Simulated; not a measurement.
# UCCSD(T)/def2-SVPD run of C2H5BN (SMILES B[N]C=C)

Aim: the vertical electron affinity of C2H5BN at UCCSD(T)/def2-SVPD, from 2 runs. 

Program for the calculation: unnamed code.

40 further runs of the same task are left out: 40 set aside as unsound or not needed.

### Step 1. The molecule

C2H5BN: 9 atoms, total charge 0, spin state doublet. SMILES: `B[N]C=C`. The shape is that of a PBE0-D4/def2-TZVP optimisation.

Bond lengths: B1–N2 1.342 Å, N2–C3 1.284 Å, C3–C4 1.392 Å, B1–H5 1.202 Å, B1–H6 1.202 Å, C3–H7 1.093 Å, C4–H8 1.082 Å, C4–H9 1.083 Å. Angles: B1–N2–C3 179.9°, N2–C3–C4 123.6°, N2–B1–H5 119.4°, N2–B1–H6 119.4°, N2–C3–H7 118.2°, C4–C3–H7 118.1°, C3–C4–H8 120.6°, C3–C4–H9 120.2°, H5–B1–H6 121.3°, H8–C4–H9 119.2°.

### Step 2. The energy at UCCSD(T)/def2-SVPD

molecule.yaml

```yaml
crystal:
  periodic: [false, false, false]
  atoms:
    - {symbol: B, position_ang: [-0.864600, 1.674800, -0.110400]}
    - {symbol: "N", position_ang: [-0.486400, 0.387700, -0.106200]}
    - {symbol: C, position_ang: [-0.126200, -0.844400, -0.102100]}
    - {symbol: C, position_ang: [1.161000, -1.270600, 0.212300]}
    - {symbol: H, position_ang: [-1.300900, 2.164000, 0.896800]}
    - {symbol: H, position_ang: [-0.758900, 2.316900, -1.120700]}
    - {symbol: H, position_ang: [-0.871400, -1.601800, -0.359600]}
    - {symbol: H, position_ang: [1.410600, -2.323300, 0.200400]}
    - {symbol: H, position_ang: [1.925400, -0.549500, 0.472300]}
basis:
  gaussian:
    orbitals: def2-SVPD
magnetization:
  spin_polarized: true
  initial_magnetization: 1
correlation:
  method: ccsd_t
  frozen_orbitals: {B: 1, C: 1, H: 0, "N": 1}
accuracy: high
scf:
  omitted_lower_state_checks: [cluster_reference, increment]
```

The run is started by

```sh
$ dft run molecule.yaml --threads 1 --pin off --max-ram 3480MiB --events-out events.jsonl --progress --plain --runs-dir runs
```

Standard output:

```text
Warning: RAYON_NUM_THREADS=1 ignored (pool sized by the plan → 1); use --threads N
Functional definition: HF
  name "HF"
  exchange = exact_x
  correlation = 0
these checks for a lower state are left out or cut short: cluster_reference, increment
2481 factors; integrals over basis functions are off by at most 3.5e-9 eV
mean field evaluation 1: about -4286.4912 eV, gradient 2.0e1 eV
mean field evaluation 2: about -4286.5738 eV, gradient 2.0e1 eV
mean field evaluation 4: about -4289.3309 eV, gradient 4.0e0 eV
mean field evaluation 8: about -4289.6469 eV, gradient 4.9e-1 eV
mean field evaluation 16: about -4289.6564 eV, gradient 2.1e-5 eV
mean field -4289.65642058 eV, -157.6419658227 hartree, gradient 2.0e-8 eV, S^2 0.955745; 0 other end points of the search recorded, 0 dependent functions left out
4 core orbitals not correlated: weight in the atoms' cores, before any rotation towards them, 1.000 or more for the frozen orbitals, at most 0.000 for the correlated occupied ones
reference -4289.65642058 eV, -157.6419658227 hartree; 11, 10 occupied and 105, 106 virtual orbitals, 2481 factors
second order -13.46335986 eV of doubles, -0.00000000 eV of singles
cycle   1  -14.25821168 eV  change   -7.9e-1 eV  update   1.1e-1
cycle   2  -14.79209444 eV  change   -5.3e-1 eV  update   4.4e-2
cycle   3  -14.96947747 eV  change   -1.8e-1 eV  update   3.0e-2
cycle   4  -14.98640072 eV  change   -1.7e-2 eV  update   1.4e-2
cycle   5  -14.98820989 eV  change   -1.8e-3 eV  update   4.3e-3
cycle   6  -14.99024171 eV  change   -2.0e-3 eV  update   1.6e-3
cycle   7  -14.99073830 eV  change   -5.0e-4 eV  update   6.9e-4
cycle   8  -14.99103751 eV  change   -3.0e-4 eV  update   3.7e-4
cycle   9  -14.99108548 eV  change   -4.8e-5 eV  update   2.1e-4
cycle  10  -14.99107799 eV  change    7.5e-6 eV  update   1.2e-4
cycle  11  -14.99112217 eV  change   -4.4e-5 eV  update   6.2e-5
cycle  12  -14.99112166 eV  change    5.1e-7 eV  update   2.7e-5
cycle  13  -14.99112434 eV  change   -2.7e-6 eV  update   9.9e-6
cycle  14  -14.99111767 eV  change    6.7e-6 eV  update   4.1e-6
cycle  15  -14.99111330 eV  change    4.4e-6 eV  update   1.6e-6
cycle  16  -14.99111282 eV  change    4.9e-7 eV  update   6.5e-7
cycle  17  -14.99111260 eV  change    2.2e-7 eV  update   3.1e-7
cycle  18  -14.99111258 eV  change    1.6e-8 eV  update   1.4e-7
cycle  19  -14.99111262 eV  change   -3.6e-8 eV  update   7.2e-8
cycle  20  -14.99111261 eV  change    9.1e-9 eV  update   4.2e-8
cycle  21  -14.99111244 eV  change    1.7e-7 eV  update   9.3e-8
cycle  22  -14.99111247 eV  change   -2.8e-8 eV  update   2.5e-8
cycle  23  -14.99111247 eV  change  -9.7e-11 eV  update   1.1e-8
cycle  24  -14.99111248 eV  change   -1.2e-8 eV  update   5.7e-9
cycle  25  -14.99111249 eV  change   -6.4e-9 eV  update   2.8e-9
cycle  26  -14.99111249 eV  change   -2.5e-9 eV  update   1.2e-9
cycle  27  -14.99111249 eV  change   -1.3e-9 eV  update  5.1e-10
perturbative correction -0.57167964 eV, -0.0210088392 hartree
Total energy: -4305.21921271 eV, -158.2138878846 hartree
Checks for a lower state left out: cluster_reference, increment
```

It took 3.9 min on 1 thread of Arm Neoverse V2, shared host; peak memory 2.8 GiB.

### Step 3. The singlet anion at the same level

input.yaml

```yaml
basis:
  gaussian: {orbitals: def2-SVPD}
crystal:
  periodic: [false, false, false]
  atoms:
    - {symbol: B, position_ang: [-0.864600, 1.674800, -0.110400]}
    - {symbol: N, position_ang: [-0.486400, 0.387700, -0.106200]}
    - {symbol: C, position_ang: [-0.126200, -0.844400, -0.102100]}
    - {symbol: C, position_ang: [1.161000, -1.270600, 0.212300]}
    - {symbol: H, position_ang: [-1.300900, 2.164000, 0.896800]}
    - {symbol: H, position_ang: [-0.758900, 2.316900, -1.120700]}
    - {symbol: H, position_ang: [-0.871400, -1.601800, -0.359600]}
    - {symbol: H, position_ang: [1.410600, -2.323300, 0.200400]}
    - {symbol: H, position_ang: [1.925400, -0.549500, 0.472300]}
total_charge: -1
correlation: {method: ccsd_t, frozen_orbitals: {B: 1, C: 1, H: 0, "N": 1}}
accuracy: high
scf: {omitted_lower_state_checks: [cluster_reference, increment]}
```

The run is started by

```sh
$ dft run input.yaml --threads 1 --pin off --max-ram 3480MiB --events-out events.jsonl --progress --plain --runs-dir runs
```

Standard output:

```text
Warning: RAYON_NUM_THREADS=1 ignored (pool sized by the plan → 1); use --threads N
Functional definition: HF
  name "HF"
  exchange = exact_x
  correlation = 0
these checks for a lower state are left out or cut short: cluster_reference, increment
2482 factors; integrals over basis functions are off by at most 3.5e-9 eV
mean field evaluation 1: about -4287.4864 eV, gradient 2.5e1 eV
mean field evaluation 2: about -4287.4874 eV, gradient 2.5e1 eV
mean field evaluation 4: about -4289.4104 eV, gradient 3.4e0 eV
mean field evaluation 8: about -4289.4473 eV, gradient 3.6e-4 eV
mean field -4289.44730478 eV, -157.6342809588 hartree, gradient 9.4e-8 eV, S^2 0.000000; 0 other end points of the search recorded, 0 dependent functions left out
4 core orbitals not correlated: weight in the atoms' cores, before any rotation towards them, 1.000 or more for the frozen orbitals, at most 0.000 for the correlated occupied ones
reference -4289.44730478 eV, -157.6342809588 hartree; 11, 11 occupied and 105, 105 virtual orbitals, 2482 factors
second order -15.41635311 eV of doubles, -0.00000000 eV of singles
cycle   1  -15.74603747 eV  change   -3.3e-1 eV  update   1.1e-1
cycle   2  -16.21861470 eV  change   -4.7e-1 eV  update   3.4e-2
cycle   3  -16.34479063 eV  change   -1.3e-1 eV  update   2.0e-2
cycle   4  -16.33702298 eV  change    7.8e-3 eV  update   6.3e-3
cycle   5  -16.33525220 eV  change    1.8e-3 eV  update   2.7e-3
cycle   6  -16.33580693 eV  change   -5.5e-4 eV  update   8.9e-4
cycle   7  -16.33532178 eV  change    4.9e-4 eV  update   2.9e-4
cycle   8  -16.33524894 eV  change    7.3e-5 eV  update   1.1e-4
cycle   9  -16.33528531 eV  change   -3.6e-5 eV  update   4.5e-5
cycle  10  -16.33528043 eV  change    4.9e-6 eV  update   1.4e-5
cycle  11  -16.33527253 eV  change    7.9e-6 eV  update   6.2e-6
cycle  12  -16.33527844 eV  change   -5.9e-6 eV  update   2.5e-6
cycle  13  -16.33527924 eV  change   -7.9e-7 eV  update   8.5e-7
cycle  14  -16.33528050 eV  change   -1.3e-6 eV  update   4.3e-7
cycle  15  -16.33528092 eV  change   -4.2e-7 eV  update   1.8e-7
cycle  16  -16.33528084 eV  change    8.2e-8 eV  update   9.4e-8
cycle  17  -16.33528081 eV  change    3.2e-8 eV  update   5.6e-8
cycle  18  -16.33528077 eV  change    3.5e-8 eV  update   3.6e-8
cycle  19  -16.33528038 eV  change    3.9e-7 eV  update   1.4e-7
cycle  20  -16.33528046 eV  change   -7.8e-8 eV  update   3.5e-8
cycle  21  -16.33528043 eV  change    3.3e-8 eV  update   1.3e-8
cycle  22  -16.33528042 eV  change    7.8e-9 eV  update   5.2e-9
cycle  23  -16.33528042 eV  change    1.1e-9 eV  update   1.8e-9
cycle  24  -16.33528042 eV  change    1.3e-9 eV  update  8.0e-10
perturbative correction -0.70108610 eV, -0.0257644390 hartree
Total energy: -4306.48367129 eV, -158.2603558806 hartree
Checks for a lower state left out: cluster_reference, increment
```

Wall time 67 s (1 thread of Arm Neoverse V2, shared host); peak memory 1.3 GiB.

### Step 4. Summary of results

Level: UCCSD(T)/def2-SVPD, 4 core orbitals frozen.

| quantity | value |
| --- | --- |
| doublet C2H5BN: total energy | -158.21389 Eh |
| doublet C2H5BN: correlation energy (4 core orbitals frozen) | -571.9 mEh |
| doublet C2H5BN: (T) correction | -21.01 mEh |
| doublet C2H5BN: ⟨S²⟩ of the reference determinant | 0.956 |
| doublet C2H5BN: T1 diagnostic | 0.030 |
| singlet anion: total energy | -158.26036 Eh |
| singlet anion: correlation energy (4 core orbitals frozen) | -626.1 mEh |
| singlet anion: (T) correction | -25.76 mEh |
| singlet anion: T1 diagnostic | 0.017 |
| vertical electron affinity (to the singlet anion) | 1.264 eV |

What this shows: At fixed nuclei the extra electron is bound by 1.26 eV (29 kcal/mol). ⟨S²⟩ (doublet C2H5BN) is 0.96 where a pure doublet has 0.75: the reference is spin-contaminated. The triples (doublet C2H5BN) make up 3.7 % of the correlation energy. The triples (singlet anion) make up 4.1 % of the correlation energy.
